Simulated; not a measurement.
# Sc3Ge (element-swapped structure): how the settings move a single-point run

Question: which choices in the input matter for Sc3Ge (element-swapped structure)?

Method: reference: DFT r2SCAN, plane waves, PAW, scalar-relativistic, no spin polarisation.

## Step 1: The structure to begin with

It takes space group Pm-3n (No. 223, cubic). The conventional cell has a = 5.278 Å, b = 5.278 Å, c = 5.278 Å, α = 90.00°, β = 90.00°, γ = 90.00°. Sc (site symmetry -4m2) is surrounded by 2 Sc at 2.64 Å and 4 Ge at 2.95 Å. Ge (site symmetry m-3) has 12 Sc at 2.95 Å as nearest neighbours.

Structure file:

```cif
data_structure
_symmetry_space_group_name_H-M 'P 1'
_symmetry_Int_Tables_number 1
_cell_length_a 5.2783
_cell_length_b 5.2783
_cell_length_c 5.2783
_cell_angle_alpha 90.000
_cell_angle_beta 90.000
_cell_angle_gamma 90.000
_cell_volume 147.05
loop_
_atom_site_label
_atom_site_type_symbol
_atom_site_fract_x
_atom_site_fract_y
_atom_site_fract_z
_atom_site_occupancy
Sc1 Sc 0.25000 0.00000 0.50000 1
Sc2 Sc 0.50000 0.75000 0.00000 1
Sc3 Sc 0.75000 0.00000 0.50000 1
Sc4 Sc 0.50000 0.25000 0.00000 1
Sc5 Sc 0.00000 0.50000 0.75000 1
Sc6 Sc 0.00000 0.50000 0.25000 1
Ge1 Ge 0.00000 0.00000 0.00000 1
Ge2 Ge 0.50000 0.50000 0.50000 1
```

## Step 2: Baseline

Contents of input.yaml:

```yaml
crystal:
  lattice:
    - [5.278255, 0.0, 0.0]
    - [0.0, 5.278255, 0.0]
    - [0.0, 0.0, 5.278255]
  atoms:
    - { symbol: Sc, position: [0.25, 0.0, 0.5] }
    - { symbol: Sc, position: [0.5, 0.75, 0.0] }
    - { symbol: Sc, position: [0.75, 0.0, 0.5] }
    - { symbol: Sc, position: [0.5, 0.25, 0.0] }
    - { symbol: Sc, position: [0.0, 0.5, 0.75] }
    - { symbol: Sc, position: [0.0, 0.5, 0.25] }
    - { symbol: Ge, position: [0.0, 0.0, 0.0] }
    - { symbol: Ge, position: [0.5, 0.5, 0.5] }
  symmetry: { tolerance: 0.0003 }
kpoints:
  mp_grid: { grid: [4, 4, 4], shift: [0, 0, 0] }
magnetization:
  spin_polarized: false
scf:
  occupations: { method: fermi_dirac }
hamiltonian:
  pseudopotentials: { kind: paw }
  xc: r2scan
basis:
  ecutwfc: 500
output:
  forces: true
  stress: true
  eigenvalues: true
```

Run with:

```sh
$ dft run input.yaml --threads 1 --pin off --max-ram 2560MiB --backend cpu --events-out ev --progress --plain --runs-dir out
```

The program printed (excerpt; [...] marks lines left out):

```text
Warning: RAYON_NUM_THREADS=1 ignored (pool sized by the plan → 1); use --threads N
[...]
Pseudopotentials: kind: paw
Pseudopotential: Sc, paw, valence charge 11, recommended cutoff 500 eV (meta_gga), Sc.paw
Pseudopotential: Ge, paw, valence charge 14, recommended cutoff 500 eV (meta_gga), Ge.paw
Functional definition: r2SCAN
[...]
Crystal: 8 atoms, lattice volume = 147.052 Å³
Basis set: ecut = 500 eV, 3743 PW (Γ), exchange–correlation on 160×160×160 points (64 copies of the dense FFT grid, shifted against one another)
Bands: 57, of which v1, the nominal top of the filled ones, is band 47 counted from 1 (46 counted from 0)
Symmetry: 48 space group operations
Space group: Pm-3n (ITA 223), of the structure as read, at distance tolerance 1.6e-3 Å
k-points: 10 of 64
[...]
SCF iter   1: F=—  HF=-21451.925192 eV  |F-HF|=—  |Δ(HF+E_count)|=         —  Δρ=1.01e-2  dr2=1.66e-1  dr2_τ=6.26e-2  ethr=1.77e-3  ⟨swp⟩=6.4  Hψ=2152  notcnv=0
[...]
SCF iter   8: F=-21452.227291 eV  HF=-21452.227291 eV  |F-HF|=6.83e-9  |Δ(HF+E_count)|=   7.41e-7  Δρ=6.20e-6  dr2=7.32e-8  dr2_τ=1.89e-9  ethr=1.06e-10  ⟨swp⟩=4.9  Hψ=2184  notcnv=0
[...]
SCF converged after 8 iterations
Free energy (F): -21452.227291 eV
[...]
E sigma→0 (E₀):  -21452.088412 eV
Entropy (-TS):   -0.277757 eV (-34.720 meV/atom)
Fermi energy:    12.852265 eV
[...]
--- Forces (eV/Å), atoms counted from 1 ---
  atom   1  Sc     0.00000000    -0.00000000     0.00000000
  atom   2  Sc     0.00000000    -0.00000000    -0.00000000
  atom   3  Sc    -0.00000000     0.00000000     0.00000000
  atom   4  Sc    -0.00000000     0.00000000     0.00000000
  atom   5  Sc    -0.00000000     0.00000000    -0.00000000
  atom   6  Sc    -0.00000000     0.00000000     0.00000000
  atom   7  Ge     0.00000000    -0.00000000     0.00000000
  atom   8  Ge     0.00000000    -0.00000000     0.00000000
[...]
--- Stress (GPa, compression-positive) ---
       10.483008      -0.000000       0.000000
        0.000000      10.483008       0.000000
        0.000000       0.000000      10.483008
  P = ⅓ Tr σ = 10.4830 GPa (104.830 kbar)
--- Band table (eV; the first three rows and the last of 10) ---
[...]
```

Wall time 9.6 s (1 thread of Intel Xeon Platinum 8488C (Sapphire Rapids), shared host); peak memory 0.86 GiB.

## Step 3: Changed: mp_grid.grid [2, 2, 2]

input.yaml, as its differences from that of step 2:

```diff
@@ -16,3 +16,3 @@
 kpoints:
-  mp_grid: { grid: [4, 4, 4], shift: [0, 0, 0] }
+  mp_grid: { grid: [2, 2, 2], shift: [0, 0, 0] }
 magnetization:
```

Run with:

```sh
$ dft run input.yaml --threads 1 --pin off --max-ram 2560MiB --backend cpu --events-out ev --progress --plain --runs-dir out
```

The program printed (excerpt; [...] marks lines left out):

```text
Warning: RAYON_NUM_THREADS=1 ignored (pool sized by the plan → 1); use --threads N
[...]
[... 4 set-up lines as earlier in the session ...]
[...]
Crystal: 8 atoms, lattice volume = 147.052 Å³
Basis set: ecut = 500 eV, 3743 PW (Γ), exchange–correlation on 160×160×160 points (64 copies of the dense FFT grid, shifted against one another)
Bands: 57, of which v1, the nominal top of the filled ones, is band 47 counted from 1 (46 counted from 0)
[... 2 set-up lines as earlier in the session ...]
k-points: 4 of 8
[...]
SCF converged after 8 iterations
Free energy (F): -21452.264352 eV
[...]
E sigma→0 (E₀):  -21452.138149 eV
Entropy (-TS):   -0.252407 eV (-31.551 meV/atom)
Fermi energy:    12.811567 eV
[...]
--- Forces (eV/Å), atoms counted from 1 ---
  atom   1  Sc     0.00000000    -0.00000000     0.00000000
  atom   2  Sc     0.00000000     0.00000000     0.00000000
  atom   3  Sc     0.00000000    -0.00000000     0.00000000
  atom   4  Sc     0.00000000    -0.00000000     0.00000000
  atom   5  Sc     0.00000000    -0.00000000    -0.00000000
  atom   6  Sc     0.00000000    -0.00000000     0.00000000
  atom   7  Ge     0.00000000     0.00000000     0.00000000
  atom   8  Ge     0.00000000    -0.00000000    -0.00000000
[...]
--- Stress (GPa, compression-positive) ---
       10.573050      -0.000000       0.000000
        0.000000      10.573050       0.000000
       -0.000000       0.000000      10.573050
  P = ⅓ Tr σ = 10.5731 GPa (105.731 kbar)
--- Band table (eV) ---
[...]
```

It took 4.5 s on 1 thread of Intel Xeon Platinum 8488C (Sapphire Rapids), shared host; peak memory 0.8 GiB.

Changing the k-point mesh moves the energy by -4.6 meV/atom. The energy is not variational in the mesh, so the sign tells nothing. Cost: 4.5 s against 9.6 s. The variant is not converged in its settings.

## Step 4: Variant: scf.algorithm direct_min, xc rpbe

input.yaml, as its differences from that of step 2:

```diff
@@ -21,5 +21,6 @@
   occupations: { method: fermi_dirac }
+  algorithm: direct_min
 hamiltonian:
   pseudopotentials: { kind: paw }
-  xc: r2scan
+  xc: rpbe
 basis:
```

Run with:

```sh
$ dft run input.yaml --threads 1 --pin off --max-ram 2560MiB --backend cpu --events-out ev --progress --plain --runs-dir out
```

The program printed:

```text
Warning: RAYON_NUM_THREADS=1 ignored (pool sized by the plan → 1); use --threads N
Engine: dft, x86_64-unknown-linux-gnu
[... 1 set-up line as earlier in the session ...]
Pseudopotential: Sc, paw, valence charge 11, recommended cutoff 420 eV (normal), Sc.paw
Pseudopotential: Ge, paw, valence charge 14, recommended cutoff 420 eV (normal), Ge.paw
Functional definition: RPBE
  parameter kappa = 0.804
  parameter beta = 0.06672455060314922
  exchange = rpbe_x(kappa = kappa, mu = beta*pi^2/3)
  correlation = pbe_c(beta = beta)
Crystal: 8 atoms, lattice volume = 147.052 Å³
Basis set: ecut = 500 eV, 3743 PW (Γ), exchange–correlation on 80×80×80 points (8 copies of the dense FFT grid, shifted against one another)
Bands: 57, of which v1, the nominal top of the filled ones, is band 47 counted from 1 (46 counted from 0)
[... 2 set-up lines as earlier in the session ...]
k-points: 10 of 64
Non-local potential: Sc, projectors of the file, l = 0: 3, l = 1: 2, l = 2: 3, l = 3: 1
Non-local potential: Ge, projectors of the file, l = 0: 2, l = 1: 2, l = 2: 3, l = 3: 1
PAW form: soft (Blöchl's): semilocal exchange-correlation on the pseudo side does not see the compensation charge
PAW frozen core: Sc, regenerated for the run's functional, and the local potential with it (the file was generated under x = pbe(κ = 0.804, μ = 0.2195149727645171), c = pbe(β = 0.06672455060314922))
PAW frozen core: Ge, regenerated for the run's functional, and the local potential with it (the file was generated under x = pbe(κ = 0.804, μ = 0.2195149727645171), c = pbe(β = 0.06672455060314922))
PAW one-centre angular grid: Sc, 590 points (default); XC on 64 Gauss nodes
PAW one-centre angular grid: Ge, 590 points (default); XC on 64 Gauss nodes
Initial density: superposition of atomic densities (neutral atoms: chi_scale 0, normalization atom), corrected by the library's trained network
Initial wavefunctions: pseudopotential atomic-orbital guess
Functional: x = rpbe, c = pbe(β = 0.06672455060314922)
SCF iter   1: F=—  HF=-21444.358843 eV  |F-HF|=—  |Δ(HF+E_count)|=         —  Δρ=4.31e-3  dr2=2.01e-2  ethr=1.77e-3  ⟨swp⟩=5.4  Hψ=2304  notcnv=0
preconditioner: auto → Kerker (q_TF=auto, 2.532 Å⁻¹)  [metal: Δε(μ)=0.008 eV  Ē_g=4.108 eV  σ=0.100 eV  W_gap=0.02  n_scr=32 (ndim 8)  ℏωp=15.6 eV  f_vac=0.000  D(μ)=9.36/eV (n_scr^D=92)]
SCF iter   2: F=—  HF=-21444.364075 eV  |F-HF|=—  |Δ(HF+E_count)|=   5.23e-3  Δρ=2.54e-3  dr2=1.10e-2  ethr=2.14e-5  ⟨swp⟩=4.7  Hψ=1764  notcnv=0
iter 3 solved again at ethr=1.06e-7 eV; its pass at ethr=1.17e-5 eV (dr2=9.98e-5 eV) is discarded
SCF iter   3: F=—  HF=-21444.360458 eV  |F-HF|=—  |Δ(HF+E_count)|=   3.62e-3  Δρ=3.51e-4  dr2=1.24e-4  ethr=1.06e-7  ⟨swp⟩=5.4  Hψ=3004  notcnv=0
SCF iter   4: F=—  HF=-21444.360406 eV  |F-HF|=—  |Δ(HF+E_count)|=   5.22e-5  Δρ=3.00e-5  dr2=1.07e-6  ethr=1.06e-7  ⟨swp⟩=3.0  Hψ=1143  notcnv=0
SCF iter   5: F=—  HF=-21444.360406 eV  |F-HF|=—  |Δ(HF+E_count)|=   2.27e-7  Δρ=4.15e-6  dr2=4.82e-8  ethr=1.14e-9  ⟨swp⟩=5.2  Hψ=1677  notcnv=0
SCF iter   6: F=-21444.360406 eV  HF=-21444.360406 eV  |F-HF|=7.77e-9  |Δ(HF+E_count)|=   2.36e-8  Δρ=1.90e-6  dr2=4.22e-9  ethr=5.13e-11  ⟨swp⟩=4.4  Hψ=1543  notcnv=0
SCF 1 converged in 6 iterations: F = -21444.360406 eV  dr2 = 4.22e-9
  Residual-converged pass: ⟨swp⟩=3.0  Hψ=1116  notcnv=0  max |occ|·‖R‖ = 6.5e-6 eV (tolerance 6.7e-6 eV)  dr2=4.15e-9  dr2_onsite=4.60e-9  max |Δocc| = 1.4e-9
SCF converged after 6 iterations
Stability not checked: this state was not tested for a lower state beside it, because a direct minimisation reached the state, and no test of it is asked (direct_minimisation; see scf.lower_state_search)
Free energy (F): -21444.360406 eV
Harris-Foulkes:  -21444.360406 eV  (|F-HF|=7.77e-9)
Internal energy: -21444.062780 eV  (E = F + TS)
E sigma→0 (E₀):  -21444.211593 eV
Entropy (-TS):   -0.297626 eV (-37.203 meV/atom)
Fermi energy:    12.883549 eV
--- Per-component energies (eV) ---
  E_band       = -931.798468
  E_kinetic    = 1817.914014
  E_local      = -8676.011702  (includes V_loc(G=0)·N_el)
  E_nonlocal   = 1339.214372
  E_hartree    = 3416.910756
  E_xc         = -789.489843
  E_vxc        = -918.573162  (∫ρ·V_xc dr)
  E_paw        = -9814.893223  (= ΣΔE_a)
  E_vpaw       = -1328.170207  (= ΣTr[D̂ρ^β])
  E_aug_tail   = 0.000071  (compensation charges beyond the density's cutoff)
  E_ewald      = -8737.030824
  E_core_change = -0.676400  (= ΣΔE_core)
  E_smearing   = -0.297626  (= −TS)
  E_closure    = 0.000000  (closes the sum)
  Σ components = -21444.360406   (vs F -21444.360406, Δ=0.00e0)
--- Forces (eV/Å), atoms counted from 1 ---
  atom   1  Sc     0.00000000    -0.00000000     0.00000000
  atom   2  Sc     0.00000000    -0.00000000     0.00000000
  atom   3  Sc    -0.00000000     0.00000000     0.00000000
  atom   4  Sc    -0.00000000    -0.00000000     0.00000000
  atom   5  Sc     0.00000000     0.00000000    -0.00000000
  atom   6  Sc     0.00000000     0.00000000    -0.00000000
  atom   7  Ge     0.00000000    -0.00000000     0.00000000
  atom   8  Ge     0.00000000    -0.00000000     0.00000000
  max |Σ_I F_I| component: 1.13e-17 eV/Å
--- Stress (GPa, compression-positive) ---
       13.408814       0.000000       0.000000
        0.000000      13.408814       0.000000
        0.000000       0.000000      13.408814
  P = ⅓ Tr σ = 13.4088 GPa (134.088 kbar)
--- Band table (eV; the first three rows and the last of 10) ---
  k-point 0: bands = ["-36.3296", "-36.2586", "-36.2586", "-36.0702", "-36.0702", "-36.0702", "-15.5556", "-15.5556", "-15.4290", "-15.0503", "-15.0503", "-15.0503", "-14.7626", "-14.7626", "-14.7626", "-14.7400", "-14.7400", "-14.7400", "-14.6710", "-14.6710", "-14.6710", "-14.2017", "-14.2017", "-14.2017", "-11.1304", "-11.1304", "-11.1261", "-11.1261", "-11.1211", "-11.1211", "-11.1211", "-11.1206", "-11.1206", "-11.1206", "3.3277", "4.5557", "9.8755", "9.8755", "9.8755", "10.5039", "10.5039", "10.5039", "11.4802", "11.4802", "11.9231", "11.9231", "11.9231", "12.1392", "13.1525", "13.3764", "13.3764", "13.3764", "13.9997", "13.9997", "14.4355", "16.2665", "16.2665"]
  k-point 1: bands = ["-36.3143", "-36.2665", "-36.2365", "-36.1009", "-36.0702", "-36.0702", "-15.5484", "-15.5093", "-15.3144", "-15.0462", "-15.0462", "-14.9985", "-14.7976", "-14.7976", "-14.7830", "-14.7493", "-14.6967", "-14.6967", "-14.6845", "-14.6825", "-14.6825", "-14.4051", "-14.2022", "-14.2022", "-11.1298", "-11.1289", "-11.1265", "-11.1259", "-11.1228", "-11.1228", "-11.1211", "-11.1208", "-11.1208", "-11.1207", "3.5739", "4.4635", "9.4475", "9.6670", "9.9530", "9.9530", "10.5713", "10.5713", "11.6025", "12.0088", "12.0088", "12.0594", "12.4085", "12.6539", "13.2173", "13.3609", "13.3609", "13.3827", "13.9002", "13.9065", "15.2325", "15.4080", "16.0597"]
  k-point 2: bands = ["-36.2874", "-36.2874", "-36.1724", "-36.1724", "-36.0702", "-36.0702", "-15.5282", "-15.5282", "-15.0428", "-15.0428", "-14.8933", "-14.8933", "-14.8710", "-14.8710", "-14.8082", "-14.8082", "-14.7169", "-14.7169", "-14.7044", "-14.7044", "-14.6666", "-14.6666", "-14.2028", "-14.2028", "-11.1285", "-11.1285", "-11.1262", "-11.1262", "-11.1248", "-11.1248", "-11.1210", "-11.1210", "-11.1207", "-11.1207", "4.1001", "4.1001", "9.0860", "9.0860", "9.9981", "9.9981", "10.7094", "10.7094", "12.1031", "12.1031", "12.4907", "12.4907", "12.8287", "12.8287", "13.2486", "13.2486", "13.3370", "13.3370", "13.4258", "13.4258", "15.4421", "15.4421", "16.0621"]
  k-point 9: bands = ["-36.1776", "-36.1776", "-36.1776", "-36.1776", "-36.1776", "-36.1776", "-14.9993", "-14.9993", "-14.9424", "-14.9424", "-14.9424", "-14.9424", "-14.9424", "-14.9424", "-14.7421", "-14.7421", "-14.7421", "-14.7421", "-14.7421", "-14.7421", "-14.7160", "-14.7160", "-14.7160", "-14.7160", "-11.1258", "-11.1258", "-11.1258", "-11.1258", "-11.1246", "-11.1246", "-11.1246", "-11.1246", "-11.1246", "-11.1246", "4.5080", "4.5080", "9.6511", "9.6511", "9.6511", "9.6511", "9.6511", "9.6511", "12.7216", "12.7216", "12.7216", "12.7216", "12.7216", "12.7216", "14.1184", "14.1184", "14.1184", "14.1184", "14.1184", "14.1184", "14.1433", "14.1433", "14.1433"]
```

Wall time 21 s (1 thread of Intel Xeon Platinum 8488C (Sapphire Rapids), shared host); peak memory 0.75 GiB.

After a change of functional the difference of the totals has no physical meaning; the pressure goes from 10.5 to 13.4 GPa. At this fixed cell a higher pressure means that this functional prefers a larger volume than the reference. Cost: 6 SCF cycles against 8, 21 s against 9.6 s.

(Continued in part 2 of 2.)
